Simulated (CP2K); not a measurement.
# CH4GeS (SMILES [CH2]1[S][GeH2]1): AM1

Aim: the vertical ionisation energy of CH4GeS at AM1, from 2 runs. 

The calculation is run with CP2K 2026.2.

2 further runs of the same task are left out: 1 that didn't finish, 1 set aside as unsound or not needed.

## (1) The structure to begin with

CH4GeS: 7 atoms, total charge 0, spin state singlet. As SMILES, `[CH2]1[S][GeH2]1`. Geometry: a GFN2-xTB relaxation, a rough one for these elements and not checked as a minimum.

Bond lengths: C1–S2 1.881 Å, C1–Ge3 1.923 Å, S2–Ge3 2.162 Å, C1–H4 1.082 Å, C1–H5 1.082 Å, Ge3–H6 1.496 Å, Ge3–H7 1.496 Å. Some angles: C1–S2–Ge3 56.3°, S2–C1–Ge3 69.3°, C1–Ge3–S2 54.5°, S2–C1–H4 111.5°, S2–C1–H5 111.5°, Ge3–C1–H4 121.3°, Ge3–C1–H5 121.4°, C1–Ge3–H6 119.2°, C1–Ge3–H7 119.3°, S2–Ge3–H6 117.5°.

## (2) Energy and gradient at AM1

Contents of qs.inp:

```
&GLOBAL
   PROJECT_NAME qs
   RUN_TYPE ENERGY_FORCE
   PRINT_LEVEL MEDIUM
&END GLOBAL

&FORCE_EVAL
   METHOD QUICKSTEP
   &DFT
      &QS
         METHOD AM1
         EPS_DEFAULT 1.0E-10
         &SE
            &COULOMB
               CUTOFF [angstrom] 50
               RC_RANGE [angstrom] 0
            &END COULOMB
            &EXCHANGE
               CUTOFF [angstrom] 50
               RC_RANGE [angstrom] 0
            &END EXCHANGE
         &END SE
      &END QS
      &POISSON
         PERIODIC NONE
         POISSON_SOLVER ANALYTIC
      &END POISSON
      &SCF
         SCF_GUESS ATOMIC
         EPS_SCF 1.0E-07
         MAX_SCF 100
         ADDED_MOS 8
         &DIAGONALIZATION
            ALGORITHM STANDARD
         &END DIAGONALIZATION
         &MIXING
            METHOD DIRECT_P_MIXING
            ALPHA 0.4
         &END MIXING
      &END SCF
      ! extra output
      &PRINT
         &MOMENTS
            PERIODIC F
            REFERENCE COM
            MAX_MOMENT 1
         &END MOMENTS
         &MO ON
            ENERGIES T
            OCCUPATION_NUMBERS T
            NDIGITS 6
            &EACH
               QS_SCF 0
            &END EACH
            ADD_LAST NUMERIC
         &END MO
         &HIRSHFELD OFF
         &END HIRSHFELD
      &END PRINT
   &END DFT
   &SUBSYS
      ! vacuum box
      &CELL
         ABC 11.9 10.9 11
         PERIODIC NONE
      &END CELL
      &COORD
         C     -0.758260    -0.174210    -0.582770
         S     -0.422190    -1.446900     0.760470
         Ge     0.770740     0.331910     0.467350
         H     -0.645900    -0.600980    -1.570960
         H     -1.720060     0.302930    -0.444850
         H      0.633200     1.428800     1.475920
         H      2.142470     0.158450    -0.105160
      &END COORD
      &TOPOLOGY
         &CENTER_COORDINATES
         &END CENTER_COORDINATES
      &END TOPOLOGY
   &END SUBSYS
   ! extra output
   &PRINT
      &FORCES ON
      &END FORCES
   &END PRINT
&END FORCE_EVAL
```

On the command line:

```bash
$ OMP_NUM_THREADS=1 cp2k.psmp qs.inp > qs.out
```

What it wrote:

```text
CP2K| version string:                                       CP2K version 2026.2
 CP2K| Input file name                                                    qs.inp

 GLOBAL| Basis set file name                                           BASIS_SET
 GLOBAL| Potential file name                                           POTENTIAL
 GLOBAL| Coordinate file name                                      __STD_INPUT__
 GLOBAL| Method name                                                        CP2K
 GLOBAL| Project name                                                         qs
 GLOBAL| Run type                                                   ENERGY_FORCE
 GLOBAL| FFT library                                                       FFTW3
 GLOBAL| Diagonalization library                                       ScaLAPACK
 GLOBAL| Global print level                                               MEDIUM
 GLOBAL| Total number of message passing processes                             1
 GLOBAL| Number of threads for this process                                    1
 GLOBAL| CPU model name                                                  UNKNOWN

 CELL| Volume [angstrom^3]:                                          1426.810000
 CELL| Vector a [angstrom]:      11.900     0.000     0.000   |a| =    11.900000
 CELL| Vector b [angstrom]:       0.000    10.900     0.000   |b| =    10.900000
 CELL| Vector c [angstrom]:       0.000     0.000    11.000   |c| =    11.000000
 CELL| Angle (b,c), alpha [degree]:                                    90.000000
 CELL| Angle (a,c), beta  [degree]:                                    90.000000
 CELL| Angle (a,b), gamma [degree]:                                    90.000000
 CELL| Numerically orthorhombic:                                             YES
 CELL| Periodicity                                                          NONE

 GENERATE|  Preliminary Number of Bonds generated:                             0
 GENERATE|  Achieved consistency in connectivity generation.

                                   2008 - 2015

 SEMIEMPIRICAL|                             Coulomb Integral cutoff/taper values
 SEMIEMPIRICAL| Cutoff [a.u.]                                             94.486
 SEMIEMPIRICAL| Taper  [a.u.]                                             94.486
 SEMIEMPIRICAL| Range  [a.u.]                                              0.000

 SEMIEMPIRICAL|                            Exchange Integral cutoff/taper values
 SEMIEMPIRICAL| Cutoff [a.u.]                                             94.486
 SEMIEMPIRICAL| Taper  [a.u.]                                             94.486
 SEMIEMPIRICAL| Range  [a.u.]                                              0.000

 *** WARNING in qs_environment.F:2210 :: More added MOs requested than     ***
 *** available. The full set of unoccupied MOs will be used. Use           ***
 *** 'ADDED_MOS -1' to always use all available MOs and to get rid of this ***
 *** warning.                                                              ***

 ATOMIC KIND INFORMATION

  1. Atomic kind: C                                     Number of atoms:       1

     Orbital Basis Set                                             Carbon_STO-6G

       Number of orbital shell sets:                                           2
       Number of orbital shells:                                               2
       Number of primitive Cartesian functions:                               12
       Number of Cartesian basis functions:                                    4
       Number of spherical basis functions:                                    4
       Norm type:                                                              2

     AE Potential information for                                         Carbon
       Gaussian exponent of the core charge distribution:               3.373250
       Electronic configuration (s p d ...):                       2   2   0   0

  2. Atomic kind: S                                     Number of atoms:       1

     Orbital Basis Set                                             Sulfur_STO-6G

       Number of orbital shell sets:                                           2
       Number of orbital shells:                                               2
       Number of primitive Cartesian functions:                               12
       Number of Cartesian basis functions:                                    4
       Number of spherical basis functions:                                    4
       Norm type:                                                              2

     AE Potential information for                                         Sulfur
       Gaussian exponent of the core charge distribution:               1.922338
       Electronic configuration (s p d ...):                       2   4   0   0

  3. Atomic kind: Ge                                    Number of atoms:       1

     Orbital Basis Set                                          Germanium_STO-6G

       Number of orbital shell sets:                                           2
       Number of orbital shells:                                               2
       Number of primitive Cartesian functions:                               12
       Number of Cartesian basis functions:                                    4
       Number of spherical basis functions:                                    4
       Norm type:                                                              2

     AE Potential information for                                      Germanium
       Gaussian exponent of the core charge distribution:               1.343725
       Electronic configuration (s p d ...):                       2   2   0   0

  4. Atomic kind: H                                     Number of atoms:       4

     Orbital Basis Set                                           Hydrogen_STO-6G

       Number of orbital shell sets:                                           1
       Number of orbital shells:                                               1
       Number of primitive Cartesian functions:                                6
       Number of Cartesian basis functions:                                    1
       Number of spherical basis functions:                                    1
       Norm type:                                                              2

     AE Potential information for                                       Hydrogen
       Gaussian exponent of the core charge distribution:              12.500000
       Electronic configuration (s p d ...):                       1   0   0   0

 MOLECULE KIND INFORMATION

 All atoms are their own molecule, skipping detailed information

 TOTAL NUMBERS AND MAXIMUM NUMBERS

  Total number of            - Atomic kinds:                                   4
                             - Atoms:                                          7
                             - Shell sets:                                    10
                             - Shells:                                        10
                             - Primitive Cartesian functions:                 60
                             - Cartesian basis functions:                     16
                             - Spherical basis functions:                     16

  Maximum angular momentum of the orbital basis functions:                     1

 MODULE QUICKSTEP: ATOMIC COORDINATES IN ANGSTROM

   Atom Kind Element         X             Y             Z       Z(eff)     Mass
      1    1 C     6      4.980535      5.284840      4.964750   4.0000  12.0107
      2    2 S    16      5.316605      4.012150      6.307990   6.0000  32.0650
      3    3 Ge   32      6.509535      5.790960      6.014870   4.0000  72.6400
      4    4 H     1      5.092895      4.858070      3.976560   1.0000   1.0079
      5    4 H     1      4.018735      5.761980      5.102670   1.0000   1.0079
      6    4 H     1      6.371995      6.887850      7.023440   1.0000   1.0079
      7    4 H     1      7.881265      5.617500      5.442360   1.0000   1.0079

 SCF PARAMETERS         Density guess:                                    ATOMIC
                        --------------------------------------------------------
                        max_scf:                                             100
                        max_scf_history:                                       0
                        max_diis:                                              4
                        --------------------------------------------------------
                        eps_scf:                                        1.00E-07
                        eps_scf_history:                                0.00E+00
                        eps_diis:                                       1.00E-01
                        eps_eigval:                                     1.00E-05
                        --------------------------------------------------------
                        level_shift [a.u.]:                             0.000000
                        added MOs                                         7    0
                        --------------------------------------------------------
                        Mixing method:                           DIRECT_P_MIXING
                        --------------------------------------------------------
                        No outer SCF

 PW_GRID| Information for grid number                                          1
 PW_GRID| Cutoff [a.u.]                                                      1.0
 PW_GRID| spherical cutoff:                                                   NO
 PW_GRID|   Bounds   1             -6       5                Points:          12
 PW_GRID|   Bounds   2             -4       4                Points:           9
 PW_GRID|   Bounds   3             -4       4                Points:           9
 PW_GRID| Volume element (a.u.^3)   9.906         Volume (a.u.^3)      9628.5913
 PW_GRID| Grid span                                                    FULLSPACE

 POISSON| Solver                                                        ANALYTIC
 POISSON| Periodicity                                                       NONE

 Extrapolation method: initial_guess

 Number of electrons:                                                         18
 Number of occupied orbitals:                                                  9
 Number of molecular orbitals:                                                16

 Number of orbital functions:                                                 16
 Number of independent orbital functions:                                     16

 SCF WAVEFUNCTION OPTIMIZATION

  Step     Update method      Time    Convergence         Total energy    Change
  ------------------------------------------------------------------------------
     1 P_Mix/Diag. 0.40E+00    0.0     0.73990960       -13.5080307696 -1.35E+01
     2 P_Mix/Diag. 0.40E+00    0.0     0.45238150       -14.5473665060 -1.04E+00
     3 P_Mix/Diag. 0.40E+00    0.0     0.27647176       -15.3507893687 -8.03E-01
     4 P_Mix/Diag. 0.40E+00    0.0     0.16888369       -15.9003066822 -5.50E-01
     5 P_Mix/Diag. 0.40E+00    0.0     0.10335726       -16.2554252512 -3.55E-01
     6 P_Mix/Diag. 0.40E+00    0.0     0.06347167       -16.4781973970 -2.23E-01
     7 DIIS/Diag.  0.41E-02    0.0     0.07787350       -16.6156560657 -1.37E-01
     8 DIIS/Diag.  0.15E-02    0.0     0.01152425       -16.8291407834 -2.13E-01
     9 DIIS/Diag.  0.34E-02    0.0     0.01150116       -16.8289976057  1.43E-04
    10 DIIS/Diag.  0.23E-02    0.0     0.01601563       -16.8290781689 -8.06E-05
    11 DIIS/Diag.  0.75E-03    0.0     0.00297030       -16.8291931657 -1.15E-04
    12 DIIS/Diag.  0.26E-03    0.0     0.00112451       -16.8292039923 -1.08E-05
    13 DIIS/Diag.  0.15E-03    0.0     0.00222904       -16.8292051873 -1.19E-06
    14 DIIS/Diag.  0.36E-04    0.0     0.00046680       -16.8292060281 -8.41E-07
    15 DIIS/Diag.  0.12E-04    0.0     0.00011626       -16.8292060650 -3.69E-08
    16 DIIS/Diag.  0.45E-05    0.0     0.00004068       -16.8292060689 -3.91E-09
    17 DIIS/Diag.  0.15E-05    0.0     0.00001198       -16.8292060697 -8.52E-10
    18 DIIS/Diag.  0.63E-06    0.0     0.00000216       -16.8292060698 -7.55E-11
    19 DIIS/Diag.  0.33E-06    0.0     0.00000092       -16.8292060698 -6.63E-12
    20 DIIS/Diag.  0.23E-06    0.0     0.00000063       -16.8292060698 -1.15E-12
    21 DIIS/Diag.  0.17E-06    0.0     0.00000047       -16.8292060698 -6.61E-13
    22 DIIS/Diag.  0.14E-06    0.0     0.00000027       -16.8292060698 -2.27E-13
    23 DIIS/Diag.  0.17E-06    0.0     0.00000033       -16.8292060698  1.49E-13
    24 DIIS/Diag.  0.14E-06    0.0     0.00000023       -16.8292060698 -2.20E-13
    25 DIIS/Diag.  0.13E-06    0.0     0.00000015       -16.8292060698 -1.07E-13
    26 DIIS/Diag.  0.12E-06    0.0     0.00000010       -16.8292060698 -6.75E-14
    27 DIIS/Diag.  0.11E-06    0.0     0.00000016       -16.8292060698 -3.20E-14
    28 DIIS/Diag.  0.10E-06    0.0     0.00000013       -16.8292060698 -7.11E-14
    29 DIIS/Diag.  0.92E-07    0.0     0.00000011       -16.8292060698 -3.91E-14
    30 DIIS/Diag.  0.85E-07    0.0     0.00000010       -16.8292060698 -3.55E-14
    31 DIIS/Diag.  0.79E-07    0.0     0.00000010       -16.8292060698 -3.20E-14
    32 DIIS/Diag.  0.72E-07    0.0     0.00000009       -16.8292060698 -1.07E-14

  *** SCF run converged in    32 steps ***

  Core-core repulsion energy [eV]:                            759.60562213749006
  Core Hamiltonian energy [eV]:                              -711.33830003627281
  Two-electron integral energy [eV]:                        -1012.42661693510490
  Electronic energy [eV]:                                   -1217.55160850382526

  Total energy [eV]:                                         -457.94598636633521

  Atomic reference energy [eV]:                               460.05055602191936
  Heat of formation [kcal/mol]:                                48.53253305338473

 MO| EIGENVALUES AND OCCUPATION NUMBERS
 MO|
 MO|  Index      Eigenvalue [a.u.]        Eigenvalue [eV]             Occupation
 MO|      1              -1.093186             -29.747092               2.000000
 MO|      2              -0.638491             -17.374227               2.000000
 MO|      3              -0.558022             -15.184541               2.000000
 MO|      4              -0.544985             -14.829807               2.000000
 MO|      5              -0.494912             -13.467236               2.000000
 MO|      6              -0.452787             -12.320969               2.000000
 MO|      7              -0.439660             -11.963767               2.000000
 MO|      8              -0.391675             -10.658028               2.000000
 MO|      9              -0.335334              -9.124900               2.000000
 MO|     10              -0.057924              -1.576180               0.000000
 MO|     11              -0.006169              -0.167873               0.000000
 MO|     12               0.018494               0.503234               0.000000
 MO|     13               0.019316               0.525606               0.000000
 MO|     14               0.061140               1.663691               0.000000
 MO|     15               0.143579               3.906987               0.000000
 MO|     16               0.155751               4.238209               0.000000
 MO| Sum:                                                              18.000000
 MO| E(Fermi):           -0.335334 a.u.         -9.124900 eV
 MO| Band gap:            0.277410 a.u.          7.548720 eV

 POPULATION ANALYSIS

  # Atom   Element   Kind        Atomic population                    Net charge
       1      C         1                 4.325019                     -0.325019
       2      S         2                 6.263221                     -0.263221
       3      Ge        3                 3.600653                      0.399347
       4      H         4                 0.873389                      0.126611
       5      H         4                 0.873282                      0.126718
       6      H         4                 1.032235                     -0.032235
       7      H         4                 1.032201                     -0.032201
 # Total charge                          18.000000                     -0.000000

 SE_DIPOLE| Dipole type                                             non-periodic
 SE_DIPOLE| Moment [a.u.]          -0.25286946      -0.88546159       0.47132261
 SE_DIPOLE| Moment [Debye]         -0.64273000      -2.25061867       1.19798248
 SE_DIPOLE| Derivative [a.u.]       0.00000000       0.00000000       0.00000000

 ENERGY| Total FORCE_EVAL ( QS ) energy [hartree]            -16.829206069797095

 FORCES| Atomic forces [hartree/bohr]
 FORCES|   Atom     x               y               z               |f|
 FORCES|      1 -5.04933782E-03 -3.73673173E-02  2.53631098E-02   4.54433665E-02
 FORCES|      2 -2.85556606E-02 -1.13805000E-02 -1.81137984E-02   3.56798434E-02
 FORCES|      3  2.53745665E-02  2.93719767E-02  6.46035960E-04   3.88200851E-02
 FORCES|      4  4.98896196E-03 -7.82539389E-04 -1.14334806E-02   1.24990635E-02
 FORCES|      5 -7.40845660E-03  9.78009162E-03  1.71338757E-03   1.23883461E-02
 FORCES|      6 -2.42687049E-03  1.17370700E-02  9.05995686E-03   1.50243579E-02
 FORCES|      7  1.30767971E-02 -1.35878158E-03 -7.23521123E-03   1.50065716E-02
 FORCES| Sum    -1.24900090E-16 -5.55111512E-17 -2.49800181E-16
 FORCES| Total atomic force                                       2.84748399E-16

 MEMORY| Estimated peak process memory [MiB]                                 138

 -------------------------------------------------------------------------------
 ----                             MULTIGRID INFO                            ----
 -------------------------------------------------------------------------------
 total grid count     :          1806              cutoff [a.u.]            1.00

 -------------------------------------------------------------------------------
 -                                                                             -
 -                                T I M I N G                                  -
 -                                                                             -
 -------------------------------------------------------------------------------
 SUBROUTINE                       CALLS  ASD         SELF TIME        TOTAL TIME
                                MAXIMUM       AVERAGE  MAXIMUM  AVERAGE  MAXIMUM
 CP2K                                 1  1.0    0.003    0.003    0.052    0.052
 qs_forces                            1  2.0    0.000    0.000    0.045    0.045
 qs_energies                          1  3.0    0.000    0.000    0.043    0.043
 scf_env_do_scf                       1  4.0    0.000    0.000    0.042    0.042
 scf_env_do_scf_inner_loop           32  5.0    0.002    0.002    0.042    0.042
 qs_scf_new_mos                      32  6.0    0.000    0.000    0.029    0.029
 calculate_dm_sparse                 32  7.0    0.000    0.000    0.019    0.019
 cp_dbcsr_plus_fm_fm_t               32  8.0    0.000    0.000    0.019    0.019
 dbcsr_multiply_generic              32  9.0    0.001    0.001    0.014    0.014
 qs_ks_update_qs_env                 32  6.0    0.000    0.000    0.009    0.009
 rebuild_ks_matrix                   33  6.9    0.000    0.000    0.008    0.008
 build_se_fock_matrix                33  7.9    0.000    0.000    0.008    0.008
 make_m2s                            64 10.0    0.001    0.001    0.007    0.007
 build_fock_matrix_coulomb           33  8.9    0.001    0.001    0.007    0.007
 dbcsr_finalize                     581 11.0    0.001    0.001    0.005    0.005
 -------------------------------------------------------------------------------

 -------------------------------------------------------------------------------
```

Wall time 0.28 s (1 thread of Arm Neoverse V1, shared host).

[end of part 1 of 2]
